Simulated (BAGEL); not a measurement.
# C3H4OSi (SMILES O=CC#C[SiH3]) at B3LYP/6-31G(d) (density fitting with qzvpp-jkfit, spherical functions)

What is the energy change on altering one bond length of C3H4OSi at B3LYP/6-31G* (density fitting with qzvpp-jkfit, spherical functions)? 

Program for the calculation: BAGEL 1.2.2.

## 1. The system as given

The species is C3H4OSi (9 atoms), meant as a singlet with charge 0. SMILES: `O=CC#C[SiH3]`. The coordinates come from a GFN2-xTB relaxation.

Bond lengths: O1–C2 1.203 Å, C2–C3 1.428 Å, C3–C4 1.210 Å, C4–Si5 1.855 Å, C2–H6 1.110 Å, Si5–H7 1.462 Å, Si5–H8 1.464 Å, Si5–H9 1.463 Å. Some angles: O1–C2–C3 125.8°, C2–C3–C4 179.6°, C3–C4–Si5 179.7°, O1–C2–H6 121.8°, C3–C2–H6 112.4°, C4–Si5–H7 107.5°, C4–Si5–H8 107.2°, C4–Si5–H9 106.6°, H7–Si5–H8 111.6°, H7–Si5–H9 112.0°.

## 2. A single-point energy at B3LYP/6-31G(d) (density fitting with qzvpp-jkfit, spherical functions)

calc.json

```json
{ "bagel": [

{
  "title": "molecule",
  "basis": "6-31gs.json",
  "df_basis": "qzvpp-jkfit",
  "angstrom": true,
  "geometry": [
    { "atom": "O", "xyz": [    3.294500,    0.383470,    0.040330 ] },
    { "atom": "C", "xyz": [    2.280410,    0.847760,   -0.409510 ] },
    { "atom": "C", "xyz": [    0.960580,    0.359370,   -0.169700 ] },
    { "atom": "C", "xyz": [   -0.157070,   -0.060270,    0.028790 ] },
    { "atom": "Si", "xyz": [   -1.867720,   -0.706860,    0.342360 ] },
    { "atom": "H", "xyz": [    2.288030,    1.733740,   -1.078320 ] },
    { "atom": "H", "xyz": [   -1.752600,   -2.136820,    0.624020 ] },
    { "atom": "H", "xyz": [   -2.653960,   -0.456330,   -0.866360 ] },
    { "atom": "H", "xyz": [   -2.392170,    0.035930,    1.488380 ] }
  ]
},
{
  "title": "ks",
  "xc_func": "b3lyp"
},
{
  "title": "print",
  "file": "orbitals.molden",
  "orbitals": true
}

]}
```

The basis set 6-31G* is read from a file made from the Basis Set Exchange's data (not shown).

The run is started by

```bash
$ BAGEL_NUM_THREADS=1 BAGEL calc.json > calc.out
```

Standard output:

```text
* using 1 threads per process

  ===============================================================
  ===============================================================

  *** Geometry ***

  { "atom" : "O", "xyz" : [      6.225703,      0.724653,      0.076213 ] },
  { "atom" : "C", "xyz" : [      4.309350,      1.602034,     -0.773862 ] },
  { "atom" : "C", "xyz" : [      1.815233,      0.679111,     -0.320687 ] },
  { "atom" : "C", "xyz" : [     -0.296819,     -0.113894,      0.054405 ] },
  { "atom" : "Si", "xyz" : [     -3.529479,     -1.335772,      0.646967 ] },
  { "atom" : "H", "xyz" : [      4.323750,      3.276294,     -2.037729 ] },
  { "atom" : "H", "xyz" : [     -3.311934,     -4.038005,      1.179227 ] },
  { "atom" : "H", "xyz" : [     -5.015258,     -0.862339,     -1.637183 ] },
  { "atom" : "H", "xyz" : [     -4.520546,      0.067898,      2.812631 ] },

  Number of auxiliary basis functions:      502

  Since a DF basis is specified, we compute 2- and 3-index integrals:
    o Being stored without compression. Storage requirement is 0.027 GB

  Number of basis functions:       82
  Number of electrons      :       44

    * METHOD: MOLECULE                             0.23

  *** Kohn-Sham DFT ***

    * Removing 15194 points whose weight is below 1.00e-10
    * Grid points: 118960

  === Nuclear Repulsion ===
   170.2843611361

       - DIIS with orbital gradients will be used.

  === KS iteration (b3lyp / 6-31gs.json) ===
      0       -451.65791174          0.11953438           0.38
      1       -408.52269766          0.10072010           0.37
      2       -277.82282895          0.20403121           0.36
      3       -460.97455224          0.11345040           0.36
      4       -462.64994171          0.11781718           0.36
      5       -462.74947808          0.11648668           0.36
      6       -462.59293718          0.11736627           0.36
      7       -383.97890140          0.10723499           0.36
      8       -449.25868895          0.14402500           0.35
      9       -452.20385061          0.13381721           0.36
     10       -451.47556855          0.13388652           0.36
     11       -450.01002251          0.13868941           0.36
     12       -380.12038873          0.19559078           0.36
     13       -382.91815905          0.09694966           0.37
     14       -445.80848305          0.14585455           0.36
     15       -446.17475029          0.14703600           0.36
     16       -445.63610251          0.14616767           0.36
     17       -423.33803161          0.15570428           0.36
     18       -355.15656544          0.18216313           0.36
     19       -391.37639729          0.14336702           0.36
     20       -463.64710275          0.11950632           0.36
     21       -467.40795121          0.09572932           0.36
     22       -474.82484781          0.09764720           0.36
     23       -473.11627015          0.09548824           0.36
     24       -467.38148704          0.11377140           0.36
     25       -393.20113007          0.15402369           0.36
     26       -477.12603583          0.06940733           0.36
     27       -480.07381270          0.04567243           0.36
     28       -480.35529019          0.04578165           0.36
     29       -481.21027844          0.01672650           0.37
     30       -481.28387470          0.01319457           0.38
     31       -481.34393270          0.00409447           0.37
     32       -481.35058435          0.00142314           0.37
     33       -481.35138230          0.00036375           0.38
     34       -481.35145612          0.00004717           0.38
     35       -481.35145730          0.00002689           0.37
     36       -481.35145769          0.00000960           0.38
     37       -481.35145772          0.00000677           0.37
     38       -481.35145774          0.00000134           0.36
     39       -481.35145774          0.00000042           0.36
     40       -481.35145774          0.00000010           0.37
     41       -481.35145774          0.00000004           0.37
     42       -481.35145774          0.00000003           0.37
     43       -481.35145774          0.00000001           0.37
     44       -481.35145774          0.00000001           0.36
    * SCF iteration converged.

    * Permanent dipole moment:
           (    1.178849,    -0.144375,     0.224837) a.u.

    * METHOD: KS                                  16.98

    * METHOD: PRINT                                0.01

  ===============================================================
```

Run time: 17 s. Hardware: 1 thread of Arm Neoverse V2, shared host; peak memory 0.46 GiB.

## 3. The distorted shape, same level

job.json

```json
{ "bagel" : [

{
  "title" : "molecule",
  "basis" : "6-31gs.json",
  "df_basis" : "qzvpp-jkfit",
  "angstrom" : true,
  "geometry" : [
    { "atom" : "O", "xyz" : [       3.373181,       0.272033,      -0.131602 ] },
    { "atom" : "C", "xyz" : [       2.359091,       0.736323,      -0.581442 ] },
    { "atom" : "C", "xyz" : [       1.039261,       0.247933,      -0.341632 ] },
    { "atom" : "C", "xyz" : [      -0.078389,      -0.171707,      -0.143142 ] },
    { "atom" : "Si", "xyz" : [      -1.789039,      -0.818297,       0.170428 ] },
    { "atom" : "H", "xyz" : [       2.366711,       1.622303,      -1.250252 ] },
    { "atom" : "H", "xyz" : [      -1.673919,      -2.248257,       0.452088 ] },
    { "atom" : "H", "xyz" : [      -2.575279,      -0.567767,      -1.038292 ] },
    { "atom" : "H", "xyz" : [      -2.392170,       0.035930,       1.488380 ] }
  ]
},

{ "title" : "ks", "xc_func" : "b3lyp" },

{ "title" : "print", "file" : "orbitals.molden", "orbitals" : true }

]}
```

The basis set 6-31G* is read from a file made from the Basis Set Exchange's data (not shown).

The run is started by

```bash
$ BAGEL_NUM_THREADS=1 BAGEL job.json > job.out
```

Standard output:

```text
* using 1 threads per process

  ===============================================================
  ===============================================================

  *** Geometry ***

  { "atom" : "O", "xyz" : [      6.374388,      0.514068,     -0.248692 ] },
  { "atom" : "C", "xyz" : [      4.458036,      1.391449,     -1.098766 ] },
  { "atom" : "C", "xyz" : [      1.963919,      0.468525,     -0.645591 ] },
  { "atom" : "C", "xyz" : [     -0.148134,     -0.324479,     -0.270499 ] },
  { "atom" : "Si", "xyz" : [     -3.380794,     -1.546357,      0.322062 ] },
  { "atom" : "H", "xyz" : [      4.472436,      3.065708,     -2.362634 ] },
  { "atom" : "H", "xyz" : [     -3.163248,     -4.248590,      0.854323 ] },
  { "atom" : "H", "xyz" : [     -4.866572,     -1.072924,     -1.962088 ] },
  { "atom" : "H", "xyz" : [     -4.520546,      0.067898,      2.812631 ] },

  Number of auxiliary basis functions:      502

  Since a DF basis is specified, we compute 2- and 3-index integrals:
    o Being stored without compression. Storage requirement is 0.027 GB

  Number of basis functions:       82
  Number of electrons      :       44

    * METHOD: MOLECULE                             0.23

  *** Kohn-Sham DFT ***

    * Removing 15004 points whose weight is below 1.00e-10
    * Grid points: 119150

  === Nuclear Repulsion ===
   169.4620184823

       - DIIS with orbital gradients will be used.

  === KS iteration (b3lyp / 6-31gs.json) ===
      0       -451.79400043          0.11914705           0.37
      1       -408.73866687          0.10168698           0.36
      2       -278.45755218          0.20403844           0.36
      3       -461.27973993          0.11237929           0.36
      4       -463.24771061          0.11594239           0.35
      5       -463.39691541          0.11425182           0.36
      6       -463.24558842          0.11514949           0.36
      7       -384.60099497          0.10837862           0.36
      8       -450.06186922          0.14249202           0.36
      9       -453.26968078          0.13241141           0.36
     10       -452.54743242          0.13232151           0.37
     11       -450.85698560          0.13738121           0.36
     12       -382.90802514          0.22029418           0.36
     13       -384.61324195          0.09999430           0.36
     14       -446.05262074          0.14617021           0.35
     15       -446.47603961          0.14703272           0.34
     16       -423.92779042          0.15679128           0.36
     17       -358.02532101          0.17270725           0.36
     18       -356.47538865          0.17881227           0.35
     19       -391.56510408          0.14464493           0.36
     20       -465.02121953          0.10791681           0.36
     21       -478.61255359          0.05186410           0.36
     22       -478.88387588          0.05233291           0.36
     23       -479.13444299          0.04751916           0.36
     24       -481.21658200          0.01475019           0.36
     25       -481.10313546          0.02435565           0.36
     26       -481.32800654          0.00503662           0.36
     27       -481.34007285          0.00161556           0.36
     28       -481.34114311          0.00068169           0.36
     29       -481.34135172          0.00019500           0.35
     30       -481.34136761          0.00005384           0.35
     31       -481.34136906          0.00001135           0.38
     32       -481.34136902          0.00001627           0.39
     33       -481.34136912          0.00000216           0.38
     34       -481.34136912          0.00000062           0.38
     35       -481.34136912          0.00000030           0.39
     36       -481.34136912          0.00000016           0.37
     37       -481.34136912          0.00000005           0.37
     38       -481.34136912          0.00000001           0.37
     39       -481.34136912          0.00000000           0.36
    * SCF iteration converged.

    * Permanent dipole moment:
           (    1.107654,    -0.094225,     0.322397) a.u.

    * METHOD: KS                                  15.07

    * METHOD: PRINT                                0.01

  ===============================================================
```

Wall time 16 s (1 thread of Arm Neoverse V2, shared host); peak memory 0.46 GiB.

## 4. Outcome

At B3LYP/6-31G* (density fitting with qzvpp-jkfit, spherical functions):

| quantity | value |
| --- | --- |
| first shape: total energy | -481.35146 Eh |
| first shape: dipole moment | 3.07 D |
| first shape: HOMO energy | -7.48 eV |
| first shape: LUMO energy | -2.12 eV |
| first shape: HOMO–LUMO gap | 5.36 eV |
| distorted shape: total energy | -481.34137 Eh |
| distorted shape: dipole moment | 2.94 D |
| distorted shape: HOMO energy | -7.52 eV |
| distorted shape: LUMO energy | -2.21 eV |
| distorted shape: HOMO–LUMO gap | 5.31 eV |
| energy change with the Si5–H9 bond stretched from 1.463 to 1.682 Å | 0.275 eV |

What this shows: With the Si5–H9 bond stretched from 1.463 to 1.682 Å the energy rises by 0.27 eV (6.3 kcal/mol). The first shape isn't relaxed at this level, so the change isn't measured from a minimum.
